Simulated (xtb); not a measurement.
# One shape, several levels: singlet C3H6NSi+

Aim: a comparison of 3 runs (GFN2-xTB, GFN0-xTB, GFN1-xTB) of singlet C3H6NSi+. 

The calculation is run with xtb 6.7.1.

1 further run of the same task is left out (set aside as unsound or not needed).

**1. The molecule**

C3H6NSi+ has 11 atoms, charge +1, and is taken as a singlet. As SMILES of the parent species, `[CH]1N=CC[SiH2]1`. The coordinates come from a GFN2-xTB relaxation. This is one conformer, not always the lowest. That shape belongs to the parent species and isn't relaxed for this state.

Bond lengths: C1–N2 1.325 Å, N2–C3 1.299 Å, C3–C4 1.492 Å, C1–Si5 1.879 Å, C4–Si5 1.925 Å, C1–H6 1.078 Å, C3–H7 1.079 Å, C4–H8 1.088 Å, C4–H9 1.092 Å, Si5–H10 1.466 Å, Si5–H11 1.463 Å. Some angles: C1–N2–C3 115.8°, N2–C1–Si5 112.5°, N2–C3–C4 119.3°, C3–C4–Si5 102.2°, C1–Si5–C4 86.8°, N2–C1–H6 116.6°, Si5–C1–H6 130.6°, N2–C3–H7 118.7°, C4–C3–H7 122.1°, C3–C4–H8 110.8°.

**2. Energy and gradient at GFN2-xTB (run 1)**

Input file coord:

```
$coord
      0.681340754234      2.679934000899      0.749994504341  c
     -0.298916878393      1.467107774114      2.710131824371  n
     -1.002650887204     -0.845898105166      2.289875631515  c
     -0.304113625236     -2.076884600009     -0.147682096640  c
      0.513268512710      0.781042704569     -2.244843457965  si
      1.560327963842      4.478008408481      1.134327003568  h
     -2.098824320316     -1.808562387573      3.714445670564  h
     -1.795485482791     -3.344607370714     -0.778208115382  h
      1.384640126036     -3.233850522550      0.120054300697  h
     -1.556813073250      1.418995346981     -3.971845266000  h
      2.917208013107      0.484752545489     -3.576231101809  h
$end
```

Started as:

```
$ xtb coord --gfn2 --chrg 1 --grad > coord.out 2> xtb.err
```

The program printed:

```text
* xtb version 6.7.1
[...]
          :  # basis functions                  32          :
[...]
          :  # electrons                        26          :
[...]
          :  Hamiltonian                  GFN2-xTB          :
[...]
          :  net charge                          1          :
          :  unpaired electrons                  0          :
[...]
   *** convergence criteria satisfied after 13 iterations ***
[...]
         ::                     SUMMARY                     ::
         :::::::::::::::::::::::::::::::::::::::::::::::::::::
         :: total energy             -13.601112300451 Eh    ::
         :: gradient norm              0.070889615521 Eh/a0 ::
         :: HOMO-LUMO gap              0.826326575706 eV    ::
         ::.................................................::
         :: SCC energy               -13.793577836124 Eh    ::
         :: -> isotropic ES            0.114157957146 Eh    ::
         :: -> anisotropic ES         -0.010234553487 Eh    ::
         :: -> anisotropic XC          0.014082930150 Eh    ::
         :: -> dispersion             -0.005770453357 Eh    ::
         :: repulsion energy           0.192465535673 Eh    ::
         :: add. restraining           0.000000000000 Eh    ::
         :: total charge               1.000000000000 e     ::
         :::::::::::::::::::::::::::::::::::::::::::::::::::::
[...]
        13        2.0000           -0.5923179             -16.1178 (HOMO)
        14        0.0000           -0.5619510             -15.2915 (LUMO)
[...]
     #   Z          covCN         q      C6AA      α(0)
     1   6 c        2.831     0.005    27.905     8.656
     2   7 n        1.872    -0.067    23.269     7.150
     3   6 c        3.021     0.109    25.570     8.295
     4   6 c        3.703    -0.174    24.063     7.014
     5  14 si       3.721     0.520    96.582    18.816
     6   1 h        0.926     0.140     1.463     1.891
     7   1 h        0.926     0.141     1.452     1.884
     8   1 h        0.925     0.122     1.594     1.974
     9   1 h        0.924     0.150     1.391     1.844
    10   1 h        0.918     0.033     2.551     2.498
    11   1 h        0.919     0.020     2.733     2.586
[...]
     #   Z sym  total        # sym  WBO       # sym  WBO       # sym  WBO
 ---------------------------------------------------------------------------
     1   6 c    3.778 --     2 n    1.654     6 h    0.957     5 si   0.861
     2   7 n    3.339 --     1 c    1.654     3 c    1.568
     3   6 c    3.883 --     2 n    1.568     4 c    1.172     7 h    0.941
     4   6 c    3.967 --     3 c    1.172     8 h    0.939     9 h    0.878
                             5 si   0.772
     5  14 si   3.457 --    11 h    0.872     1 c    0.861    10 h    0.859
                             4 c    0.772
     6   1 h    0.980 --     1 c    0.957
     7   1 h    0.980 --     3 c    0.941
     8   1 h    0.985 --     4 c    0.939
     9   1 h    0.977 --     4 c    0.878
    10   1 h    0.999 --     5 si   0.859
    11   1 h    1.000 --     5 si   0.872
[...]
molecular dipole:
                 x           y           z       tot (Debye)
 q only:        0.151       0.122      -0.665
   full:        0.171      -0.047      -0.493       1.332
molecular quadrupole (traceless):
[...]
          | TOTAL ENERGY              -13.601112300451 Eh   |
          | GRADIENT NORM               0.070889615521 Eh/α |
          | HOMO-LUMO GAP               0.826326575706 eV   |
           -------------------------------------------------
[...]
```

Standard error:

```text
normal termination of xtb
```

It took 0.029 s on 1 thread of Intel Xeon Platinum 8488C (Sapphire Rapids), shared host.

**3. Energy and gradient at GFN0-xTB (run 2)**

Input file .CHRG:

```
1
```

Input file .UHF:

```
0
```

Input file struc.tmol:

```
$coord
      0.681340754234      2.679934000899      0.749994504341  c
     -0.298916878393      1.467107774114      2.710131824371  n
     -1.002650887204     -0.845898105166      2.289875631515  c
     -0.304113625236     -2.076884600009     -0.147682096640  c
      0.513268512710      0.781042704569     -2.244843457965  si
      1.560327963842      4.478008408481      1.134327003568  h
     -2.098824320316     -1.808562387573      3.714445670564  h
     -1.795485482791     -3.344607370714     -0.778208115382  h
      1.384640126036     -3.233850522550      0.120054300697  h
     -1.556813073250      1.418995346981     -3.971845266000  h
      2.917208013107      0.484752545489     -3.576231101809  h
$end
```

Started as:

```
$ xtb struc.tmol --gfn 0 --json --grad --parallel 1 | tee xtb.out
```

The program printed, cut to the lines that bear on the results:

```text
* xtb version 6.7.1
[...]
          :  # basis functions                  38          :
[...]
          :  # electrons                        26          :
[...]
 Zeroth order Hamiltonian       ...        0 min,  0.000 sec ( 11.353%)
[...]
         ::                     SUMMARY                     ::
         :::::::::::::::::::::::::::::::::::::::::::::::::::::
         :: total energy             -12.641495319255 Eh    ::
         :: gradient norm              0.046049428881 Eh/a0 ::
         :: HOMO-LUMO gap              1.268578387476 eV    ::
         ::.................................................::
         :: H0 energy                -14.108076172525 Eh    ::
         :: repulsion energy           0.200084705123 Eh    ::
         :: electrostat energy         1.293010595941 Eh    ::
         :: -> Gsolv                   0.000000000000 Eh    ::
         ::    -> Gsasa                0.000000000000 Eh    ::
         ::    -> Gshift               0.000000000000 Eh    ::
         :: dispersion energy         -0.002592118945 Eh    ::
         :: short-range corr.         -0.023922328849 Eh    ::
         :: add. restraining           0.000000000000 Eh    ::
         :: total charge               1.000000000000 e     ::
         :::::::::::::::::::::::::::::::::::::::::::::::::::::
[...]
        13        2.0000           -0.4132993             -11.2464 (HOMO)
        14                         -0.3666799              -9.9779 (LUMO)
[...]
          | TOTAL ENERGY              -12.641495319255 Eh   |
          | GRADIENT NORM               0.046049428881 Eh/α |
          | HOMO-LUMO GAP               1.268578387476 eV   |
           -------------------------------------------------
[...]
```

Standard error:

```text
normal termination of xtb
```

Run time: 0.03 s. Hardware: 1 thread of Intel Xeon Platinum 8488C (Sapphire Rapids), shared host.

**4. Energy and forces at GFN1-xTB (run 3)**

Input file mol.xyz:

```xyz
11

C      0.360550     1.418160     0.396880
N     -0.158180     0.776360     1.434140
C     -0.530580    -0.447630     1.211750
C     -0.160930    -1.099040    -0.078150
Si     0.271610     0.413310    -1.187920
H      0.825690     2.369660     0.600260
H     -1.110650    -0.957050     1.965600
H     -0.950130    -1.769890    -0.411810
H      0.732720    -1.711280     0.063530
H     -0.823830     0.750900    -2.101810
H      1.543720     0.256520    -1.892460
```

Started as:

```
$ xtb mol.xyz --json --gfn 1 --grad --chrg 1 | tee xtb.out
```

The program printed:

```text
* xtb version 6.7.1
[...]
          :  # basis functions                  38          :
[...]
          :  # electrons                        26          :
[...]
          :  Hamiltonian                  GFN1-xTB          :
[...]
          :  net charge                          1          :
          :  unpaired electrons                  0          :
[...]
   *** convergence criteria satisfied after 11 iterations ***
[...]
         ::                     SUMMARY                     ::
         :::::::::::::::::::::::::::::::::::::::::::::::::::::
         :: total energy             -14.053714165966 Eh    ::
         :: gradient norm              0.054556985010 Eh/a0 ::
         :: HOMO-LUMO gap              1.056048340647 eV    ::
         ::.................................................::
         :: SCC energy               -14.234769923386 Eh    ::
         :: -> electrostatic           0.116249028664 Eh    ::
         :: repulsion energy           0.185100214934 Eh    ::
         :: dispersion energy         -0.004044457515 Eh    ::
         :: halogen bond corr.         0.000000000000 Eh    ::
         :: add. restraining           0.000000000000 Eh    ::
         :: total charge               1.000000000000 e     ::
         :::::::::::::::::::::::::::::::::::::::::::::::::::::
[...]
        13        2.0000           -0.6308637             -17.1667 (HOMO)
        14                         -0.5920546             -16.1106 (LUMO)
[...]
     #   Z sym  total        # sym  WBO       # sym  WBO       # sym  WBO
 ---------------------------------------------------------------------------
     1   6 C    3.708 --     2 N    1.524     6 H    0.952     5 Si   0.932
                             3 C    0.104
     2   7 N    3.185 --     1 C    1.524     3 C    1.474
     3   6 C    3.837 --     2 N    1.474     4 C    1.124     7 H    0.956
                             5 Si   0.105     1 C    0.104
     4   6 C    3.947 --     3 C    1.124     8 H    0.925     5 Si   0.878
                             9 H    0.850
     5  14 Si   3.906 --     1 C    0.932    11 H    0.899    10 H    0.886
                             4 C    0.878     3 C    0.105
     6   1 H    0.999 --     1 C    0.952
     7   1 H    0.996 --     3 C    0.956
     8   1 H    0.986 --     4 C    0.925
     9   1 H    0.977 --     4 C    0.850
[...]
          | TOTAL ENERGY              -14.053714165966 Eh   |
          | GRADIENT NORM               0.054556985010 Eh/α |
          | HOMO-LUMO GAP               1.056048340647 eV   |
           -------------------------------------------------
[...]
```

Standard error:

```text
normal termination of xtb
```

Run time: 0.034 s. Hardware: 1 thread of Intel Xeon Platinum 8488C (Sapphire Rapids), shared host.

**5. All runs side by side**

```tsv
run	level	energy (Eh)	HOMO energy (eV)	LUMO energy (eV)	HOMO–LUMO gap (eV)	wall time
1	GFN2-xTB	-13.601112	-16.12	-15.29	0.83	0.029 s
2	GFN0-xTB	-12.641495	-11.25	-9.98	1.27	0.03 s
3	GFN1-xTB	-14.053714	-17.17	-16.11	1.06	0.034 s
```

**6. Results**

| quantity | value |
| --- | --- |
| run 3: total energy | -14.05371 Eh |
| run 3: HOMO energy | -17.17 eV |
| run 3: LUMO energy | -16.11 eV |
| run 3: HOMO–LUMO gap | 1.06 eV |
| run 3: dispersion energy | -10.62 kJ/mol |
| run 3: largest force on an atom | 1.550 eV/Å |

In words: The HOMO–LUMO gap runs from 0.83 eV (GFN2-xTB) to 1.27 eV (GFN0-xTB). Force-field and semi-empirical energies have zeros of their own, so their totals don't compare. All runs together took 0.093 s, the longest 0.034 s.
